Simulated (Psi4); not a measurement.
# CH2BCl2 (SMILES [CH2]B(Cl)Cl): U-wB97X/aug-cc-pVDZ

What is the vertical electron affinity of CH2BCl2 at U-wB97X/aug-cc-pVDZ? 

The results are computed with Psi4 1.11.

2 further runs of the same task are left out: 2 set aside as unsound or not needed.

### 1 The molecule

CH2BCl2: 6 atoms, total charge 0, spin state doublet. As SMILES, `[CH2]B(Cl)Cl`. The coordinates come from a GFN2-xTB relaxation.

Bond lengths: C1–B2 1.494 Å, B2–Cl3 1.742 Å, B2–Cl4 1.742 Å, C1–H5 1.077 Å, C1–H6 1.077 Å. Angles: C1–B2–Cl3 121.0°, C1–B2–Cl4 120.9°, Cl3–B2–Cl4 118.0°, B2–C1–H5 122.9°, B2–C1–H6 122.9°, H5–C1–H6 114.2°.

### 2 Energy and gradient at U-wB97X/aug-cc-pVDZ

Input file job.json:

```json
{
  "schema_name": "qcschema_input",
  "schema_version": 1,
  "molecule": {
    "schema_name": "qcschema_molecule",
    "schema_version": 2,
    "symbols": ["C", "B", "Cl", "Cl", "H", "H"],
    "geometry": [-0.17674608, 1.59494775, -0.09690516, 0.13229973, -1.20558858, 0.07532448, 2.08453799, -2.56056, 2.35208542, -1.45078054, -3.2139895, -1.99710036, 0.77422079, 2.89046839, 1.151618, -1.36355078, 2.49472194, -1.48500348],
    "molecular_charge": 0,
    "molecular_multiplicity": 2,
    "fix_symmetry": "c1"
  },
  "driver": "gradient",
  "model": {
    "method": "wb97x",
    "basis": "aug-cc-pVDZ"
  },
  "keywords": {
    "reference": "uks",
    "puream": true,
    "e_convergence": 1e-09,
    "d_convergence": 1e-08,
    "scf_type": "pk",
    "dft_radial_points": 99,
    "dft_spherical_points": 590,
    "maxiter": 200
  }
}
```

On the command line:

```bash
$ psi4 --qcschema job.json -n 1 --memory 1600MB
```

stdout:

```text
[...]
                   'protocols': {'error_correction': {'default_policy': True, 'policies': None},
                                 'native_files': 'none',
[...]
  Running in c1 symmetry.
[...]
  Nuclear repulsion =  170.956222992899512
[...]
  Multiplicity = 2
[...]
  Nalpha       = 24
  Nbeta        = 23
[...]
    Number of basis functions: 118
[...]
   @UKS iter   1:  -984.46702030109896   -3.89383e-01   3.80797e-03 DIIS/ADIIS
[...]
   @UKS iter  13:  -984.59254612553241   -9.09495e-12   4.56105e-09 DIIS
[...]
   @S^2 Observed:                7.533311987E-01
[...]
    Orbital Energies [Eh]
    ---------------------
    Alpha Occupied:
       1A   -101.522408     2A   -101.522306     3A    -10.308412
       4A     -9.560665     5A     -9.560560     6A     -7.319615
       7A     -7.319509     8A     -7.314707     9A     -7.314605
      10A     -7.312243    11A     -7.312139    12A     -6.941022
      13A     -1.003221    14A     -0.961032    15A     -0.856853
      16A     -0.631124    17A     -0.583356    18A     -0.549483
      19A     -0.508645    20A     -0.503327    21A     -0.440367
      22A     -0.439209    23A     -0.419978    24A     -0.377558
    Alpha Virtual:
      25A      0.040713    26A      0.058091    27A      0.061436
[...]
  @UKS Final Energy:  -984.59254612553241
   => Energetics <=
    Nuclear Repulsion Energy =            170.9562229928995123
    One-Electron Energy =               -1696.3418480768914378
    Two-Electron Energy =                 590.9951780377009527
    DFT Exchange-Correlation Energy =     -50.2020990792413500
    Empirical Dispersion Energy =           0.0000000000000000
    VV10 Nonlocal Energy =                  0.0000000000000000
    Total Energy =                       -984.5925461255324080
[...]
 Multipole Moments:
 ------------------------------------------------------------------------------------
     Multipole            Electronic (a.u.)      Nuclear  (a.u.)        Total (a.u.)
 ------------------------------------------------------------------------------------
 L = 1.  Multiply by 2.5417464519 to convert [e a0] to [Debye]
 Dipole X            :          0.4758852           -0.5601819           -0.0842966
 Dipole Y            :         -4.3329195            5.1110132            0.7780937
 Dipole Z            :          0.2684488           -0.3158401           -0.0473913
 Magnitude           :                                                    0.7840801
[...]
  -Total Gradient:
     Atom            X                  Y                   Z
    ------   -----------------  -----------------  -----------------
       1        0.001106859521    -0.010401198130     0.000849679781
       2       -0.000397344682     0.005231408460    -0.000188343133
       3       -0.008487460544     0.004933613464    -0.009974385357
       4        0.007027223929     0.007834192507     0.009127222880
       5       -0.006133605695    -0.005138331838    -0.007933440360
       6        0.006885176007    -0.002470431846     0.008120240689
[...]
```

The result, in JSON:

```text
{
 "driver": "gradient",
 "model": {
  "method": "wb97x",
  "basis": "aug-cc-pVDZ"
 },
 "success": true,
 "return_result": [0.0011068595214031667, -0.010401198129581615, 0.0008496797812412793, -0.0003973446822776944, 0.005231408460445695, -0.00018834313279234016, -0.008487460543705888, 0.004933613463757994, -0.009974385357134519, 0.007027223928649809, 0.007834192507267981, 0.009127222880288638, -0.006133605694630659, -0.005138331838022953, -0.007933440360276364, 0.006885176007135924, -0.0024704318457702823, 0.008120240689283229],
 "properties": {
  "calcinfo_nbasis": 118,
  "calcinfo_nmo": 118,
  "calcinfo_nalpha": 24,
  "calcinfo_nbeta": 23,
  "calcinfo_natom": 6,
  "nuclear_repulsion_energy": 170.9562229928995,
  "return_energy": -984.5925461255324,
  "return_gradient": [0.0011068595214031667, -0.010401198129581615, 0.0008496797812412793, -0.0003973446822776944, 0.005231408460445695, -0.00018834313279234016, -0.008487460543705888, 0.004933613463757994, -0.009974385357134519, 0.007027223928649809, 0.007834192507267981, 0.009127222880288638, -0.006133605694630659, -0.005138331838022953, -0.007933440360276364, 0.006885176007135924, -0.0024704318457702823, 0.008120240689283229],
  "scf_one_electron_energy": -1696.3418480768914,
  "scf_two_electron_energy": 590.995178037701,
  "scf_xc_energy": -50.20209907924135,
  "scf_dipole_moment": [-0.0842966210951066, 0.7780936754669678, -0.047391292210388736],
  "scf_total_energy": -984.5925461255324,
  "scf_total_gradient": [0.0011068595214031667, -0.010401198129581615, 0.0008496797812412793, -0.0003973446822776944, 0.005231408460445695, -0.00018834313279234016, -0.008487460543705888, 0.004933613463757994, -0.009974385357134519, 0.007027223928649809, 0.007834192507267981, 0.009127222880288638, -0.006133605694630659, -0.005138331838022953, -0.007933440360276364, 0.006885176007135924, -0.0024704318457702823, 0.008120240689283229],
  "scf_iterations": 13
 }
}
```

Wall time 86 s (1 thread of Intel Xeon 6975P-C (Granite Rapids), shared host); peak memory 0.96 GiB.

### 3 The singlet anion, same level

Input file ch2bcl2.xyz:

```xyz
6
CH2BCl2
C     -0.093530     0.844010    -0.051280
B      0.070010    -0.637970     0.039860
Cl     1.103090    -1.354990     1.244670
Cl    -0.767720    -1.700770    -1.056820
H      0.409700     1.529570     0.609410
H     -0.721560     1.320150    -0.785830
```

Input file calc.py:

```python
import psi4

psi4.set_memory(1600000000)
psi4.set_num_threads(1)
psi4.core.set_output_file('psi4.out', False)

with open('ch2bcl2.xyz') as f:
    atoms = ''.join(f.readlines()[2:])
m = psi4.geometry('-1 1\n' + atoms + 'symmetry c1')

psi4.set_options({
    'basis': 'aug-cc-pVDZ',
    'reference': 'rks',
    'puream': True,
    'e_convergence': 1e-09,
    'd_convergence': 1e-08,
    'scf_type': 'pk',
    'dft_radial_points': 99,
    'dft_spherical_points': 590,
})

e_tot = psi4.gradient("wb97x")
print('gradient / Eh bohr^-1')
print(e_tot.np.round(6))
```

On the command line:

```bash
$ python calc.py
```

psi4.out:

```text
[...]
  Running in c1 symmetry.
[...]
  Nuclear repulsion =  170.956222912649821
[...]
  Multiplicity = 1
[...]
  Nalpha       = 24
  Nbeta        = 24
[...]
    Number of basis functions: 118
[...]
   @RKS iter   1:  -984.33942128297167   -2.61784e-01   6.37406e-03 ADIIS/DIIS
[...]
   @RKS iter  12:  -984.66906935266479   -1.18234e-11   5.93735e-09 DIIS
[...]
    Orbital Energies [Eh]
    ---------------------
    Doubly Occupied:
       1A   -101.322906     2A   -101.322787     3A    -10.023878
       4A     -9.361927     5A     -9.361804     6A     -7.120667
       7A     -7.120544     8A     -7.115004     9A     -7.114882
      10A     -7.114380    11A     -7.114259    12A     -6.687849
      13A     -0.800364    14A     -0.762201    15A     -0.577269
      16A     -0.414816    17A     -0.350894    18A     -0.316259
      19A     -0.296009    20A     -0.281612    21A     -0.247409
      22A     -0.227531    23A     -0.223180    24A     -0.088956
[...]
  @RKS Final Energy:  -984.66906935266479
   => Energetics <=
    Nuclear Repulsion Energy =            170.9562229126498210
    One-Electron Energy =               -1706.3847794925550261
    Two-Electron Energy =                 601.0656802153770286
    DFT Exchange-Correlation Energy =     -50.3061929881365870
    Empirical Dispersion Energy =           0.0000000000000000
    VV10 Nonlocal Energy =                  0.0000000000000000
    Total Energy =                       -984.6690693526647919
[...]
 Multipole Moments:
 ------------------------------------------------------------------------------------
     Multipole            Electronic (a.u.)      Nuclear  (a.u.)        Total (a.u.)
 ------------------------------------------------------------------------------------
 L = 1.  Multiply by 2.5417464519 to convert [e a0] to [Debye]
 Dipole X            :          0.6819138           -0.5601819            0.1217319
 Dipole Y            :         -6.1977486            5.1110132           -1.0867354
 Dipole Z            :          0.3821912           -0.3158401            0.0663512
 Magnitude           :                                                    1.0955432
[...]
  -Total Gradient:
     Atom            X                  Y                   Z
    ------   -----------------  -----------------  -----------------
       1       -0.004803540447     0.043737429852    -0.002533137287
       2        0.009971002023    -0.089258628901     0.005633395068
       3       -0.025364194017     0.023824354525    -0.029174997982
       4        0.019180803937     0.032099018842     0.025686892852
       5       -0.007152286991    -0.006766955040    -0.009215199556
       6        0.008173183885    -0.003679987373     0.009606163382
[...]
```

Standard output:

```text
Memory set to   1.490 GiB by Python driver.
  Threads set to 1 by Python driver.
gradient / Eh bohr^-1
[[-0.004804  0.043737 -0.002533]
 [ 0.009971 -0.089259  0.005633]
 [-0.025364  0.023824 -0.029175]
 [ 0.019181  0.032099  0.025687]
 [-0.007152 -0.006767 -0.009215]
 [ 0.008173 -0.00368   0.009606]]
```

Run time: 74 s. Hardware: 1 thread of Intel Xeon 6975P-C (Granite Rapids), shared host; peak memory 0.97 GiB.

### 4 Outcome

At U-wB97X/aug-cc-pVDZ:

| quantity | value |
| --- | --- |
| doublet CH2BCl2: total energy | -984.59255 Eh |
| doublet CH2BCl2: dipole moment | 1.99 D |
| doublet CH2BCl2: HOMO energy (highest over α and β) | -10.27 eV |
| doublet CH2BCl2: LUMO energy (lowest over α and β) | -1.89 eV |
| doublet CH2BCl2: ⟨S²⟩ | 0.753 |
| doublet CH2BCl2: largest force on an atom | 0.720 eV/Å |
| singlet anion: total energy | -984.66907 Eh |
| singlet anion: HOMO energy | -2.42 eV |
| singlet anion: LUMO energy | 4.49 eV |
| singlet anion: HOMO–LUMO gap (to an unbound level, set by the basis) | 6.91 eV |
| singlet anion: largest force on an atom | 4.627 eV/Å |
| vertical electron affinity (to the singlet anion) | 2.082 eV |

At fixed nuclei the extra electron is bound by 2.08 eV (48 kcal/mol). The largest force (doublet CH2BCl2) is 0.72 eV/Å: the shape isn't a stationary point for this species at this level.
